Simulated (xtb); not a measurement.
**Be5O5 ((BeO)5 ring) at GFN1-xTB**

What is the vertical singlet–triplet gap of Be5O5 ((BeO)5 ring) at GFN1-xTB? 

The results are computed with xtb 6.7.1.

9 further runs of the same task are left out: 9 set aside as unsound or not needed.

## 1. The structure to begin with

Be5O5 has 10 atoms, charge 0, and is taken as a singlet. Geometry: a GFN2-xTB relaxation, a rough one for these elements and not checked as a minimum.

Bond lengths: Be1–O2 1.405 Å, O2–Be3 1.406 Å, Be3–O4 1.406 Å, O4–Be5 1.406 Å, Be5–O6 1.406 Å, O6–Be7 1.405 Å, Be7–O8 1.406 Å, O8–Be9 1.405 Å, Be1–O10 1.406 Å, Be9–O10 1.406 Å. Angles: Be1–O2–Be3 133.8°, O2–Be1–O10 154.2°, O2–Be3–O4 154.2°, Be3–O4–Be5 133.8°, O4–Be5–O6 154.2°, Be5–O6–Be7 133.7°, O6–Be7–O8 154.3°, Be7–O8–Be9 133.9°, O8–Be9–O10 154.2°, Be1–O10–Be9 133.7°.

## 2. Energy and gradient at GFN1-xTB

File struc.xyz:

```xyz
10
start
Be    -0.46275     1.45011    -1.58753
O     -1.52816     0.53890    -1.67390
Be    -1.86936    -0.62914    -0.97055
O     -1.68104    -1.61429     0.01457
Be    -0.69585    -1.83705     0.99209
O      0.49120    -1.53812     1.68283
Be     1.44190    -0.50842     1.57947
O      1.98132     0.66622     1.02697
Be     1.58649     1.52316    -0.01439
O      0.73625     1.94861    -1.04957
```

Started as:

```console
$ xtb --grad --json --gfn 1 -- struc.xyz > out.txt 2> xtb.err
```

Log:

```text
* xtb version 6.7.1
[...]
          :  # basis functions                  40          :
[...]
          :  # electrons                        40          :
[...]
          :  Hamiltonian                  GFN1-xTB          :
[...]
          :  net charge                          0          :
          :  unpaired electrons                  0          :
[...]
   *** convergence criteria satisfied after 9 iterations ***
[...]
         ::                     SUMMARY                     ::
         :::::::::::::::::::::::::::::::::::::::::::::::::::::
         :: total energy             -27.722177744374 Eh    ::
         :: gradient norm              0.030468735048 Eh/a0 ::
         :: HOMO-LUMO gap              5.315761311364 eV    ::
         ::.................................................::
         :: SCC energy               -27.984531302657 Eh    ::
         :: -> electrostatic           0.349519682049 Eh    ::
         :: repulsion energy           0.267045747227 Eh    ::
         :: dispersion energy         -0.004692188944 Eh    ::
         :: halogen bond corr.         0.000000000000 Eh    ::
         :: add. restraining           0.000000000000 Eh    ::
         :: total charge               0.000000000000 e     ::
         :::::::::::::::::::::::::::::::::::::::::::::::::::::
[...]
        20        2.0000           -0.4140454             -11.2667 (HOMO)
        21                         -0.2186947              -5.9510 (LUMO)
[...]
     #   Z sym  total        # sym  WBO       # sym  WBO       # sym  WBO
 ---------------------------------------------------------------------------
     1   4 Be   2.129 --     2 O    1.009    10 O    1.009
     2   8 O    2.107 --     1 Be   1.009     3 Be   1.009
     3   4 Be   2.129 --     2 O    1.009     4 O    1.009
     4   8 O    2.107 --     5 Be   1.009     3 Be   1.009
     5   4 Be   2.129 --     4 O    1.009     6 O    1.009
     6   8 O    2.107 --     7 Be   1.009     5 Be   1.009
     7   4 Be   2.129 --     6 O    1.009     8 O    1.009
     8   8 O    2.107 --     9 Be   1.009     7 Be   1.009
     9   4 Be   2.129 --     8 O    1.009    10 O    1.009
    10   8 O    2.107 --     9 Be   1.009     1 Be   1.009
 ---------------------------------------------------------------------------
[...]
          | TOTAL ENERGY              -27.722177744374 Eh   |
          | GRADIENT NORM               0.030468735048 Eh/α |
          | HOMO-LUMO GAP               5.315761311364 eV   |
           -------------------------------------------------
[...]
```

Standard error:

```text
normal termination of xtb
```

Run time: 0.029 s. Hardware: 1 thread of Intel Xeon Platinum 8488C (Sapphire Rapids), shared host.

## 3. The triplet at the same level

File .CHRG:

```
0
```

File .UHF:

```
2
```

File geom.xyz:

```xyz
10
start
Be    -0.46275000     1.45011000    -1.58753000
O     -1.52816000     0.53890000    -1.67390000
Be    -1.86936000    -0.62914000    -0.97055000
O     -1.68104000    -1.61429000     0.01457000
Be    -0.69585000    -1.83705000     0.99209000
O      0.49120000    -1.53812000     1.68283000
Be     1.44190000    -0.50842000     1.57947000
O      1.98132000     0.66622000     1.02697000
Be     1.58649000     1.52316000    -0.01439000
O      0.73625000     1.94861000    -1.04957000
```

Started as:

```console
$ xtb geom.xyz --gfn 1 --json --grad | tee xtb.out
```

Log:

```text
* xtb version 6.7.1
[...]
          :  # basis functions                  40          :
[...]
          :  # electrons                        40          :
[...]
          :  Hamiltonian                  GFN1-xTB          :
[...]
          :  net charge                          0          :
          :  unpaired electrons                  2          :
[...]
   *** convergence criteria satisfied after 20 iterations ***
[...]
         ::                     SUMMARY                     ::
         :::::::::::::::::::::::::::::::::::::::::::::::::::::
         :: total energy             -27.517425038374 Eh    ::
         :: gradient norm              0.062526236216 Eh/a0 ::
         :: HOMO-LUMO gap              1.523807180828 eV    ::
         ::.................................................::
         :: SCC energy               -27.779778596657 Eh    ::
         :: -> electrostatic           0.282173351990 Eh    ::
         :: repulsion energy           0.267045747227 Eh    ::
         :: dispersion energy         -0.004692188944 Eh    ::
         :: halogen bond corr.         0.000000000000 Eh    ::
         :: add. restraining           0.000000000000 Eh    ::
         :: total charge              -0.000000000000 e     ::
         :::::::::::::::::::::::::::::::::::::::::::::::::::::
[...]
        21        1.0000           -0.2185135              -5.9461 (HOMO)
        22                         -0.1625146              -4.4222 (LUMO)
[...]
     #   Z sym  total        # sym  WBO       # sym  WBO       # sym  WBO
 ---------------------------------------------------------------------------
     1   4 Be   2.159 --     2 O    0.916    10 O    0.914
     2   8 O    1.961 --     1 Be   0.916     3 Be   0.915
     3   4 Be   2.159 --     2 O    0.915     4 O    0.914
     4   8 O    1.959 --     5 Be   0.914     3 Be   0.914
     5   4 Be   2.159 --     4 O    0.914     6 O    0.914
     6   8 O    1.960 --     7 Be   0.915     5 Be   0.914
     7   4 Be   2.159 --     6 O    0.915     8 O    0.914
     8   8 O    1.960 --     9 Be   0.915     7 Be   0.914
     9   4 Be   2.159 --     8 O    0.915    10 O    0.914
    10   8 O    1.959 --     9 Be   0.914     1 Be   0.914
 ---------------------------------------------------------------------------
[...]
          | TOTAL ENERGY              -27.517425038374 Eh   |
          | GRADIENT NORM               0.062526236216 Eh/α |
          | HOMO-LUMO GAP               1.523807180828 eV   |
           -------------------------------------------------
[...]
```

Standard error:

```text
normal termination of xtb
```

It took 0.038 s on 1 thread of Intel Xeon Platinum 8488C (Sapphire Rapids), shared host.

## 4. Outcome

Level: GFN1-xTB.

| quantity | value |
| --- | --- |
| singlet: total energy | -27.72218 Eh |
| singlet: dipole moment | 0.02 D |
| singlet: HOMO energy | -11.27 eV |
| singlet: LUMO energy | -5.95 eV |
| singlet: HOMO–LUMO gap | 5.32 eV |
| singlet: dispersion energy | -12.32 kJ/mol |
| singlet: largest force on an atom | 0.574 eV/Å |
| triplet: total energy | -27.51743 Eh |
| triplet: dipole moment | 0.01 D |
| triplet: HOMO energy (partly filled) | -5.95 eV |
| triplet: LUMO energy | -4.42 eV |
| triplet: dispersion energy | -12.32 kJ/mol |
| triplet: largest force on an atom | 1.343 eV/Å |
| vertical energy of the triplet above the singlet | 5.572 eV |

What this shows: The method runs without spin polarisation, so open shells lack the exchange term that lowers high spin: such gaps come out too high and can have the wrong sign. The largest force (singlet) is 0.57 eV/Å: the shape isn't a stationary point for this species at this level. At this shape the triplet lies 5.57 eV (538 kJ/mol) above the singlet. Mulliken charges (triplet) run from -0.66 on O2 to +0.66 on Be1.
